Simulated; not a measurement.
# Cl2F3Ta: molecular dynamics

Purpose: to follow the molecule's vibrations and see whether its bonds hold. The start is relaxed first. Runs: 40 steps of 8 fs at constant energy, with velocities drawn for 700 K; 150 steps of 2 fs under a Nosé-Hoover thermostat at 700 K.

Program: an electronic-structure code. Level of theory: RKS PBE-D4/def2-SVP. These are calculated values, not measurements.

### 1 The system as given

Bond lengths: Ta1–Cl2 2.470 Å, Ta1–F3 1.930 Å, Ta1–F4 1.930 Å, Ta1–F5 1.930 Å, Ta1–Cl6 2.470 Å. Angles: Cl2–Ta1–F3 90.0°, Cl2–Ta1–F4 90.0°, Cl2–Ta1–F5 120.0°, Cl2–Ta1–Cl6 120.0°, F3–Ta1–F4 180.0°, F3–Ta1–F5 90.0°, F3–Ta1–Cl6 90.0°, F4–Ta1–F5 90.0°, F4–Ta1–Cl6 90.0°, F5–Ta1–Cl6 120.0°.

Coordinates:

```xyz
6

Ta    0.0000    0.0000    0.0000
Cl    2.4700    0.0000    0.0000
F     0.0000    0.0000    1.9300
F     0.0000    0.0000   -1.9300
F    -0.9650    1.6714    0.0000
Cl   -1.2350   -2.1390    0.0000
```

### 2 Preparing the start

input.yaml

```yaml
crystal:
  periodic: [false, false, false]
  atoms:
    - { symbol: Ta, position_ang: [0.0, 0.0, 0.0] }
    - { symbol: Cl, position_ang: [2.47, 0.0, 0.0] }
    - { symbol: F, position_ang: [0.0, 0.0, 1.93] }
    - { symbol: F, position_ang: [0.0, 0.0, -1.93] }
    - { symbol: F, position_ang: [-0.965, 1.6714, 0.0] }
    - { symbol: Cl, position_ang: [-1.235, -2.139, 0.0] }
basis:
  gaussian: { orbitals: def2-SVP }
hamiltonian:
  xc: pbe
  dispersion: d4
relax:
  f_tol: 0.02
  max_steps: 40
output:
  orbitals: {}
```

Run with:

```bash
$ dft run input.yaml --threads 2 --pin off --max-ram 3072MiB --backend cpu --events-out ev --progress --plain --runs-dir out
```

What it wrote (excerpt; [...] marks lines left out):

```text
Warning: RAYON_NUM_THREADS=2 ignored (pool sized by the plan → 2); use --threads N
[...]
Functional definition: PBE
[...]
1138 factors; their error is unknown
[...]
mean field -34725.12806606 eV, -1276.1249188906 hartree, gradient 2.7e-5 eV, S^2 0.000000; 0 other end points of the search recorded, 0 dependent functions left out
[...]
reference -34725.12812912 eV, -1276.1249212081 hartree; 37, 37 occupied and 73, 73 virtual orbitals, 1138 factors
relax step   1: F+E_penalty+E_count = -34725.27489125 eV  Δ(F+E_penalty+E_count) = +0.000e0 eV  max|allowed force component| = 2.257e0 eV/Å  Δτ_max = 0.0000 Å  (33 SCF iters, accepted)
[...]
relax step   5: F+E_penalty+E_count = -34725.82458552 eV  Δ(F+E_penalty+E_count) = -2.001e-3 eV  max|allowed force component| = 7.581e-2 eV/Å  Δτ_max = 0.0356 Å  (32 SCF iters, accepted)
[...]
relax step   6: F+E_penalty+E_count = -34725.82475363 eV  Δ(F+E_penalty+E_count) = -1.681e-4 eV  max|allowed force component| = 1.357e-2 eV/Å  Δτ_max = 0.0023 Å  (33 SCF iters, accepted)
1138 factors; their error is unknown
[...]
mean field -34725.66723207 eV, -1276.1447328758 hartree, gradient 1.6e-5 eV, S^2 0.000000; 1 other end points of the search recorded, 0 dependent functions left out
[...]
reference -34725.66729545 eV, -1276.1447352050 hartree; 37, 37 occupied and 73, 73 virtual orbitals, 1138 factors
Total energy: -34725.82481701 eV, -1276.1505240157 hartree
Atom 0 at     0.016115    -0.027718     0.000000 Å, force     0.005566    -0.012085     0.000000 eV/Å
Atom 1 at     2.310609    -0.103148    -0.000000 Å, force    -0.002062    -0.000725    -0.000000 eV/Å
Atom 2 at    -0.035317     0.061200     1.894772 Å, force     0.000889    -0.001092    -0.003824 eV/Å
Atom 3 at    -0.035317     0.061200    -1.894772 Å, force     0.000889    -0.001092     0.003824 eV/Å
Atom 4 at    -0.920055     1.593264     0.000000 Å, force    -0.007352     0.013565    -0.000000 eV/Å
Atom 5 at    -1.066035    -2.052398    -0.000000 Å, force     0.002071     0.001429    -0.000000 eV/Å
Dipole moment:     0.064432    -0.111361     0.000000 e Å
```

It took 18 s on 2 threads of Arm Neoverse V1, shared host; peak memory 0.16 GiB.

The steps of the relaxation:

| step | energy from step 1 (eV) | largest force component (eV/Å) |
| --- | --- | --- |
| 1 | 0.0000 | 2.2569 |
| 2 | -0.4908 | 0.9677 |
| 3 | -0.5445 | 0.0762 |
| 4 | -0.5477 | 0.1062 |
| 5 | -0.5497 | 0.0758 |
| 6 | -0.5499 | 0.0136 |

Step 1 is the start.

After: Bond lengths: Ta1–Cl2 2.296 Å, Ta1–F3 1.898 Å, Ta1–F4 1.898 Å, Ta1–F5 1.872 Å, Ta1–Cl6 2.296 Å. Angles: Cl2–Ta1–F3 91.6°, Cl2–Ta1–F4 91.6°, Cl2–Ta1–F5 121.9°, Cl2–Ta1–Cl6 116.2°, F3–Ta1–F4 173.8°, F3–Ta1–F5 86.9°, F3–Ta1–Cl6 91.6°, F4–Ta1–F5 86.9°, F4–Ta1–Cl6 91.6°, F5–Ta1–Cl6 121.9°.

### 3 Run 1

40 steps of 8 fs at constant energy, with velocities drawn for 700 K, from the relaxed start.

input.yaml

```yaml
crystal:
  periodic: [false, false, false]
  atoms:
    - { symbol: Ta, position_ang: [0.016115, -0.027718, 0.0] }
    - { symbol: Cl, position_ang: [2.310609, -0.103148, 0.0] }
    - { symbol: F, position_ang: [-0.035317, 0.0612, 1.894772] }
    - { symbol: F, position_ang: [-0.035317, 0.0612, -1.894772] }
    - { symbol: F, position_ang: [-0.920055, 1.593264, 0.0] }
    - { symbol: Cl, position_ang: [-1.066035, -2.052398, 0.0] }
basis:
  gaussian: { orbitals: def2-SVP }
hamiltonian:
  xc: pbe
  dispersion: d4
md:
  timestep: 8.0
  n_steps: 40
  ensemble: nve
  temperature: 700.0
  initial_velocities: maxwell_boltzmann
  seed: 774343
```

Run with:

```bash
$ dft run input.yaml --threads 2 --pin off --max-ram 3072MiB --backend cpu --events-out ev --progress --plain --runs-dir out
```

What it wrote (excerpt; [...] marks lines left out):

```text
Warning: RAYON_NUM_THREADS=2 ignored (pool sized by the plan → 2); use --threads N
[...]
[... 1 set-up line as earlier in the session ...]
[...]
1138 factors; their error is unknown
[...]
mean field -34725.66723203 eV, -1276.1447328746 hartree, gradient 2.2e-5 eV, S^2 0.000000; 0 other end points of the search recorded, 0 dependent functions left out
[...]
reference -34725.66729541 eV, -1276.1447352038 hartree; 37, 37 occupied and 73, 73 virtual orbitals, 1138 factors
md step     0: t =     0.00 fs  T =   700.0 K  F+E_penalty+E_count = -34725.82475362 eV  E_kin = 0.361928 eV  conserved = -34725.46282562 eV  (31 SCF iters)
[...]
md step    10: t =    80.00 fs  T =   365.4 K  F+E_penalty+E_count = -34725.61682797 eV  E_kin = 0.188908 eV  conserved = -34725.42791974 eV  (37 SCF iters, 3 dispersion substeps)
[...]
md step    39: t =   312.00 fs  T =   351.0 K  F+E_penalty+E_count = -34725.61657939 eV  E_kin = 0.181473 eV  conserved = -34725.43510659 eV  (36 SCF iters, 3 dispersion substeps)
[...]
md step    40: t =   320.00 fs  T =   329.3 K  F+E_penalty+E_count = -34725.59615000 eV  E_kin = 0.170246 eV  conserved = -34725.42590359 eV  (31 SCF iters, 3 dispersion substeps)
Total energy: -34725.59621332 eV, -1276.1421229849 hartree
Atom 0 at     0.002259    -0.050164    -0.010559 Å, force    -1.485344     1.373798     3.010392 eV/Å
Atom 1 at     2.226613    -0.210168    -0.011687 Å, force     1.555946    -0.257835     0.127415 eV/Å
Atom 2 at     0.114948     0.340331     1.891091 Å, force    -0.081043    -0.434497    -1.064850 eV/Å
Atom 3 at     0.151442     0.325513    -1.796502 Å, force    -0.079539     0.170276    -1.961491 eV/Å
Atom 4 at    -1.074686     1.528866     0.006769 Å, force     0.221715    -0.665826    -0.055213 eV/Å
Atom 5 at    -1.009062    -2.087538     0.011261 Å, force    -0.131734    -0.185915    -0.056253 eV/Å
Dipole moment:     0.028128    -0.328191    -0.141383 e Å
```

It took 2 min on 2 threads of Arm Neoverse V1, shared host; peak memory 0.16 GiB.

### 4 The trajectory

One step in 2; energies are changes from step 0:

| time (fs) | T (K) | potential energy change (meV/atom) | total energy change (meV/atom) |
| --- | --- | --- | --- |
| 0.0 | 700 | 0.0 | 0.00 |
| 16.0 | 296 | 39.8 | 4.93 |
| 32.0 | 256 | 45.7 | 7.39 |
| 48.0 | 544 | 14.1 | 0.66 |
| 64.0 | 183 | 51.1 | 6.47 |
| 80.0 | 365 | 34.7 | 5.82 |
| 96.0 | 456 | 23.6 | 2.62 |
| 112.0 | 253 | 46.5 | 7.96 |
| 128.0 | 332 | 37.7 | 5.97 |
| 144.0 | 309 | 37.7 | 4.01 |
| 160.0 | 265 | 45.8 | 8.39 |
| 176.0 | 329 | 38.2 | 6.23 |
| 192.0 | 395 | 30.7 | 4.48 |
| 208.0 | 259 | 46.8 | 8.84 |
| 224.0 | 299 | 40.3 | 5.75 |
| 240.0 | 306 | 39.7 | 5.70 |
| 256.0 | 240 | 48.6 | 8.99 |
| 272.0 | 423 | 29.1 | 5.22 |
| 288.0 | 301 | 41.5 | 7.12 |
| 304.0 | 333 | 38.8 | 7.22 |
| 320.0 | 329 | 38.1 | 6.15 |

time (fs), T (K) and a bar:
```
      0.0        700 ##############################
     16.0        296 ########
     24.0        415 ##############
     40.0        353 ###########
     56.0        194 ##
     72.0        493 ###################
     80.0        365 ############
     96.0        456 #################
    112.0        253 ######
    128.0        332 ##########
    136.0        152 
    152.0        286 #######
    168.0        493 ###################
    184.0        199 ###
    192.0        395 #############
    208.0        259 ######
    224.0        299 ########
    240.0        306 ########
    248.0        364 ############
    264.0        381 #############
    280.0        323 #########
    296.0        373 ############
    304.0        333 ##########
    320.0        329 ##########
```

### 5 Positions and forces

Positions (Å) and forces (eV/Å):

```xyz
6
time_fs=40.0 T=353 dE=0.2204
Ta    0.011    0.004   -0.013    1.179   -1.889    2.245
Cl    2.352   -0.219    0.019   -0.714    0.284   -0.096
F     0.028    0.069    1.986   -0.043    0.065   -2.233
F    -0.016    0.080   -1.901    0.118    0.076    0.019
F    -1.098    1.459   -0.003   -0.632    1.205    0.077
Cl   -1.034   -2.041    0.004    0.092    0.258   -0.011
6
time_fs=80.0 T=365 dE=0.2079
Ta    0.010   -0.008   -0.015    0.438   -0.838    2.552
Cl    2.290   -0.261    0.004    0.279    0.145    0.017
F     0.067    0.196    1.984   -0.023   -0.214   -2.320
F     0.075    0.176   -1.889   -0.046    0.098   -0.143
F    -1.150    1.421    0.026   -0.539    0.963   -0.082
Cl   -1.007   -2.034    0.007   -0.108   -0.154   -0.025
6
time_fs=120.0 T=538 dE=0.0919
Ta   -0.009   -0.033   -0.001    0.258    0.308    0.854
Cl    2.343   -0.256   -0.011   -0.765    0.032    0.060
F     0.119    0.324    1.857    0.003   -0.139   -0.178
F     0.139    0.329   -1.823    0.014   -0.008   -0.752
F    -1.140    1.503   -0.009    0.324   -0.699    0.041
Cl   -1.026   -2.107    0.004    0.165    0.505   -0.025
6
time_fs=160.0 T=265 dE=0.2751
Ta    0.005   -0.047    0.011   -1.870    0.787   -3.244
Cl    2.251   -0.246   -0.003    1.203   -0.266   -0.024
F     0.167    0.360    1.753    0.143    0.619    3.288
F     0.168    0.377   -1.827   -0.060   -0.104   -0.134
F    -1.181    1.484   -0.014    0.590   -1.006    0.070
Cl   -1.030   -2.082   -0.006   -0.007   -0.029    0.045
6
time_fs=200.0 T=411 dE=0.1686
Ta   -0.001   -0.015    0.007    0.359   -0.562   -2.555
Cl    2.385   -0.299    0.007   -1.111    0.186   -0.015
F     0.146    0.318    1.804    0.192    0.277    1.655
F     0.147    0.287   -1.894   -0.089   -0.001    1.026
F    -1.295    1.371    0.031    0.418   -0.305   -0.177
Cl   -1.047   -2.061   -0.010    0.231    0.404    0.066
6
time_fs=240.0 T=306 dE=0.2381
Ta    0.025   -0.008   -0.001   -0.221   -0.699    0.013
Cl    2.260   -0.303    0.011    1.265    0.015   -0.064
F     0.134    0.263    1.926   -0.127   -0.061   -1.340
F     0.101    0.265   -1.928    0.028   -0.104    1.321
F    -1.291    1.269   -0.007   -0.829    1.331    0.061
Cl   -1.026   -1.995   -0.001   -0.116   -0.482    0.010
6
time_fs=280.0 T=323 dE=0.2320
Ta   -0.006   -0.016   -0.008    1.675   -1.305    1.863
Cl    2.389   -0.284   -0.006   -1.309    0.232    0.028
F     0.102    0.312    1.941   -0.037   -0.360   -2.023
F     0.116    0.318   -1.863    0.047   -0.137    0.123
F    -1.194    1.388   -0.008   -0.685    0.844    0.062
Cl   -1.039   -2.092    0.011    0.309    0.726   -0.053
6
time_fs=320.0 T=329 dE=0.2286
Ta    0.002   -0.050   -0.011   -1.485    1.374    3.010
Cl    2.227   -0.210   -0.012    1.556   -0.258    0.127
F     0.115    0.340    1.891   -0.081   -0.434   -1.065
F     0.151    0.326   -1.796   -0.080    0.170   -1.962
F    -1.075    1.529    0.007    0.222   -0.666   -0.055
Cl   -1.009   -2.087    0.011   -0.132   -0.186   -0.056
```

On run 1: The temperature starts at 700 K and averages 330 K in the second half, where it ranges from 192 to 493 K. About half is expected from a start at a minimum: kinetic energy passes into potential energy until both shares match. The total energy strays from its start by at most 8.99 meV/atom, 31 % of the mean kinetic energy, which is poor: the step of 8 fs is too long for the fastest motion. The bonds all hold.

### 6 Run 2

150 steps of 2 fs under a Nosé-Hoover thermostat at 700 K, starting from the last frame of an earlier run, with new velocities.

input.yaml

```yaml
crystal:
  periodic: [false, false, false]
  atoms:
    - { symbol: Ta, position_ang: [0.002259, -0.050164, -0.010559] }
    - { symbol: Cl, position_ang: [2.226613, -0.210168, -0.011687] }
    - { symbol: F, position_ang: [0.114948, 0.340331, 1.891091] }
    - { symbol: F, position_ang: [0.151442, 0.325513, -1.796502] }
    - { symbol: F, position_ang: [-1.074686, 1.528866, 0.006769] }
    - { symbol: Cl, position_ang: [-1.009062, -2.087538, 0.011261] }
basis:
  gaussian: { orbitals: def2-SVP }
hamiltonian:
  xc: pbe
  dispersion: d4
md:
  timestep: 2.0
  n_steps: 150
  ensemble: nvt_nose_hoover
  temperature: 700.0
  initial_velocities: maxwell_boltzmann
  seed: 909269
```

Run with:

```bash
$ dft run input.yaml --threads 2 --pin off --max-ram 3072MiB --backend cpu --events-out ev --progress --plain --runs-dir out
```

What it wrote (excerpt; [...] marks lines left out):

```text
Warning: RAYON_NUM_THREADS=2 ignored (pool sized by the plan → 2); use --threads N
[...]
[... 1 set-up line as earlier in the session ...]
[...]
1138 factors; their error is unknown
[...]
mean field -34725.43709520 eV, -1276.1362755020 hartree, gradient 4.4e-5 eV, S^2 0.000000; 0 other end points of the search recorded, 0 dependent functions left out
[...]
reference -34725.43715853 eV, -1276.1362778291 hartree; 37, 37 occupied and 73, 73 virtual orbitals, 1138 factors
md step     0: t =     0.00 fs  T =   700.0 K  F+E_penalty+E_count = -34725.59606512 eV  E_kin = 0.361928 eV  conserved = -34725.23413712 eV  (30 SCF iters)
[...]
md step    20: t =    40.00 fs  T =   541.3 K  F+E_penalty+E_count = -34725.51404286 eV  E_kin = 0.279864 eV  conserved = -34725.23548117 eV  (31 SCF iters)
[...]
md step    40: t =    80.00 fs  T =   634.2 K  F+E_penalty+E_count = -34725.53312561 eV  E_kin = 0.327931 eV  conserved = -34725.23448519 eV  (31 SCF iters)
[...]
md step    60: t =   120.00 fs  T =   866.1 K  F+E_penalty+E_count = -34725.57476208 eV  E_kin = 0.447788 eV  conserved = -34725.23418886 eV  (31 SCF iters)
[...]
md step    79: t =   158.00 fs  T =  1135.5 K  F+E_penalty+E_count = -34725.61549505 eV  E_kin = 0.587087 eV  conserved = -34725.23544841 eV  (31 SCF iters)
md step    80: t =   160.00 fs  T =  1214.2 K  F+E_penalty+E_count = -34725.64776841 eV  E_kin = 0.627810 eV  conserved = -34725.23583432 eV  (32 SCF iters, 3 dispersion substeps)
```

### 7 The output, continued: dynamics from the last frame of an earlier run

Output, continued (excerpt; [...] marks lines left out):

```text
md step    81: t =   162.00 fs  T =  1243.4 K  F+E_penalty+E_count = -34725.65373442 eV  E_kin = 0.642894 eV  conserved = -34725.23583991 eV  (32 SCF iters, 3 dispersion substeps)
[...]
md step    98: t =   196.00 fs  T =   807.3 K  F+E_penalty+E_count = -34725.30825996 eV  E_kin = 0.417381 eV  conserved = -34725.23377836 eV  (32 SCF iters, 3 dispersion substeps)
[...]
md step   115: t =   230.00 fs  T =  1134.6 K  F+E_penalty+E_count = -34725.32100112 eV  E_kin = 0.586641 eV  conserved = -34725.23264685 eV  (31 SCF iters, 3 dispersion substeps)
[...]
md step   132: t =   264.00 fs  T =  1604.8 K  F+E_penalty+E_count = -34725.41974779 eV  E_kin = 0.829765 eV  conserved = -34725.23528994 eV  (32 SCF iters, 3 dispersion substeps)
[...]
md step   149: t =   298.00 fs  T =   868.4 K  F+E_penalty+E_count = -34725.03973231 eV  E_kin = 0.449003 eV  conserved = -34725.23245243 eV  (32 SCF iters, 3 dispersion substeps)
[...]
md step   150: t =   300.00 fs  T =   829.9 K  F+E_penalty+E_count = -34725.02021327 eV  E_kin = 0.429096 eV  conserved = -34725.23155125 eV  (31 SCF iters, 3 dispersion substeps)
Total energy: -34725.02027540 eV, -1276.1209576567 hartree
Atom 0 at    -0.030995     0.048495    -0.037649 Å, force     2.190339    -0.329951     4.832063 eV/Å
Atom 1 at     2.345905    -0.559674     0.084087 Å, force    -1.448123     1.307411    -0.317139 eV/Å
Atom 2 at    -0.935126     0.103618     1.666672 Å, force     0.885250     0.020091    -1.569208 eV/Å
Atom 3 at    -1.075245     0.215835    -1.466461 Å, force    -1.681281    -0.170254    -2.886373 eV/Å
Atom 4 at    -0.113038     1.994707    -0.022866 Å, force     0.641455    -1.218959     0.157063 eV/Å
Atom 5 at    -0.253820    -2.305634     0.013041 Å, force    -0.587641     0.391662    -0.216407 eV/Å
Dipole moment:     0.025072     0.027495    -0.204612 e Å
```

Run time: 7 min. Hardware: 2 threads of Arm Neoverse V1, shared host; peak memory 0.16 GiB.

### 8 The trajectory

One step in 8; energies are changes from step 0:

| time (fs) | T (K) | potential energy change (meV/atom) | conserved energy change (meV/atom) |
| --- | --- | --- | --- |
| 0.0 | 700 | 0.0 | 0.00 |
| 16.0 | 658 | 3.4 | -0.11 |
| 32.0 | 537 | 13.8 | -0.12 |
| 48.0 | 298 | 35.4 | 0.14 |
| 64.0 | 628 | 8.2 | -0.17 |
| 80.0 | 634 | 10.5 | -0.06 |
| 96.0 | 562 | 20.9 | 0.09 |
| 112.0 | 1042 | -15.4 | -0.27 |
| 128.0 | 685 | 22.1 | 0.14 |
| 144.0 | 787 | 19.8 | -0.03 |
| 160.0 | 1214 | -8.6 | -0.28 |
| 176.0 | 675 | 48.1 | 0.26 |
| 192.0 | 908 | 36.5 | -0.12 |
| 208.0 | 1034 | 36.0 | -0.07 |
| 224.0 | 892 | 62.4 | 0.42 |
| 240.0 | 1761 | 1.9 | -0.17 |
| 256.0 | 1643 | 23.7 | 0.08 |
| 272.0 | 836 | 96.7 | 0.45 |
| 288.0 | 1020 | 80.2 | -0.01 |
| 300.0 | 830 | 96.0 | 0.43 |

time (fs), T (K) and a bar:
```
      0.0        700 ########
     14.0        725 ########
     26.0        433 ##
     40.0        541 ####
     52.0        347 
     66.0        606 ######
     78.0        583 #####
     92.0        672 #######
    104.0        708 ########
    118.0        944 #############
    130.0        708 ########
    144.0        787 #########
    156.0       1022 ##############
    170.0        928 ############
    182.0        731 ########
    196.0        807 ##########
    208.0       1034 ###############
    222.0        918 ############
    234.0       1454 ########################
    248.0       1544 ##########################
    260.0       1755 ##############################
    274.0        714 ########
    286.0        958 #############
    300.0        830 ##########
```

### 9 Snapshots as a file

Extended XYZ, with forces in eV/Å:

```xyz
6
time_fs=38.0 T=584 dE=0.0594
Ta   -0.039   -0.006   -0.007    1.328   -0.586    0.160
Cl    2.382   -0.190   -0.021   -0.942    0.115    0.239
F     0.268    0.118    1.839   -0.238    0.175    0.348
F     0.362    0.121   -1.836   -0.669    0.265   -0.464
F    -1.243    1.449    0.051    0.422   -0.344   -0.198
Cl   -1.059   -2.064    0.027    0.099    0.375   -0.086
6
time_fs=76.0 T=544 dE=0.1053
Ta    0.021    0.005    0.007   -0.287   -1.753   -2.916
Cl    2.296   -0.134    0.034    0.881    0.184   -0.305
F     0.214   -0.016    1.856   -0.366    0.325    1.079
F     0.116    0.032   -1.982   -0.069    0.108    1.986
F    -1.263    1.324   -0.032   -0.351    1.098    0.177
Cl   -1.107   -1.987    0.016    0.192    0.037   -0.021
6
time_fs=112.0 T=1042 dE=-0.0924
Ta    0.051   -0.042   -0.002   -0.183    0.459    0.240
Cl    2.389   -0.019    0.014   -0.570   -0.015   -0.091
F    -0.086    0.048    1.909    0.218    0.002   -0.579
F    -0.164    0.048   -1.894    0.437   -0.033    0.222
F    -1.095    1.432   -0.014    0.181    0.304    0.147
Cl   -1.132   -1.964   -0.005   -0.083   -0.718    0.061
6
time_fs=150.0 T=727 dE=0.1672
Ta    0.052   -0.065   -0.006   -0.782    0.795    4.176
Cl    2.361    0.100   -0.042   -0.545   -0.302    0.098
F    -0.340    0.103    1.887    0.418   -0.464   -0.985
F    -0.224    0.058   -1.778   -0.465    0.075   -2.994
F    -0.693    1.708    0.039    0.517   -1.148   -0.298
Cl   -1.157   -2.149   -0.007    0.856    1.043    0.003
6
time_fs=188.0 T=899 dE=0.2078
Ta   -0.002   -0.064    0.020    0.636    2.192   -0.654
Cl    2.226    0.116   -0.061    0.905   -0.665    0.170
F    -0.428   -0.063    1.879    0.048    0.408   -0.399
F    -0.315   -0.001   -1.873   -0.158   -0.024    0.714
F    -0.171    1.824   -0.063   -0.805   -0.293    0.305
Cl   -0.933   -2.107   -0.011   -0.625   -1.619   -0.137
6
time_fs=224.0 T=892 dE=0.3745
Ta   -0.017    0.023    0.027    1.279   -3.410   -4.309
Cl    2.315   -0.082   -0.023   -1.097   -0.153    0.113
F    -0.532   -0.030    1.771   -0.669    0.284    1.668
F    -0.589   -0.065   -1.878    0.504    0.536    2.365
F    -0.104    1.859   -0.032   -0.532    1.193   -0.001
Cl   -0.779   -2.356   -0.042    0.514    1.550    0.164
6
time_fs=262.0 T=1718 dE=0.1150
Ta    0.022    0.011   -0.013   -2.018    1.361    0.073
Cl    2.213   -0.408    0.048    1.409    0.345   -0.089
F    -0.769    0.186    1.664    0.055   -0.582    0.539
F    -0.946    0.163   -1.614    0.290   -0.274   -0.333
F    -0.307    1.899    0.035    0.725   -0.113   -0.247
Cl   -0.447   -2.230   -0.024   -0.462   -0.739    0.058
6
time_fs=300.0 T=830 dE=0.5759
Ta   -0.031    0.049   -0.038    2.190   -0.330    4.832
Cl    2.346   -0.560    0.084   -1.448    1.307   -0.317
F    -0.935    0.104    1.667    0.885    0.020   -1.569
F    -1.075    0.216   -1.466   -1.681   -0.170   -2.886
F    -0.113    1.995   -0.023    0.641   -1.219    0.157
Cl   -0.254   -2.306    0.013   -0.588    0.392   -0.216
```

Reading of run 2. Against a set 700 K the second half averages 1083 K with a spread of 331 K. The conserved energy strays from its start by at most 0.50 meV/atom, 0.7 % of the mean kinetic energy, so a step of 2 fs is short enough over this time. The bonding pattern survives the run.

### 10 What came out

| quantity | value |
| --- | --- |
| relaxation of the start | 5 moves, 0.550 eV lower |
| run 1: length | 40 steps of 8 fs |
| run 1: temperature, first and last step | 700 and 329 K |
| run 1: temperature, second half | mean 330 K, from 192 to 493 K |
| run 1: potential energy, second half | +38 meV/atom from this run's first step |
| run 1: largest change of the total energy | 8.99 meV/atom |
| run 1: bonds formed or broken | 0 |
| run 2: length | 150 steps of 2 fs |
| run 2: temperature, first and last step | 700 and 830 K |
| run 2: temperature, second half | mean 1083 K, from 657 to 1761 K |
| run 2: potential energy, second half | +44 meV/atom from this run's first step |
| run 2: largest change of the conserved energy | 0.50 meV/atom |
| run 2: bonds formed or broken | 0 |

**Reading.** Mean temperatures of the second halves: 330 K, 1083 K. No bond formed or broke in any run. Averages from a run of 300 fs with 6 atoms are rough.
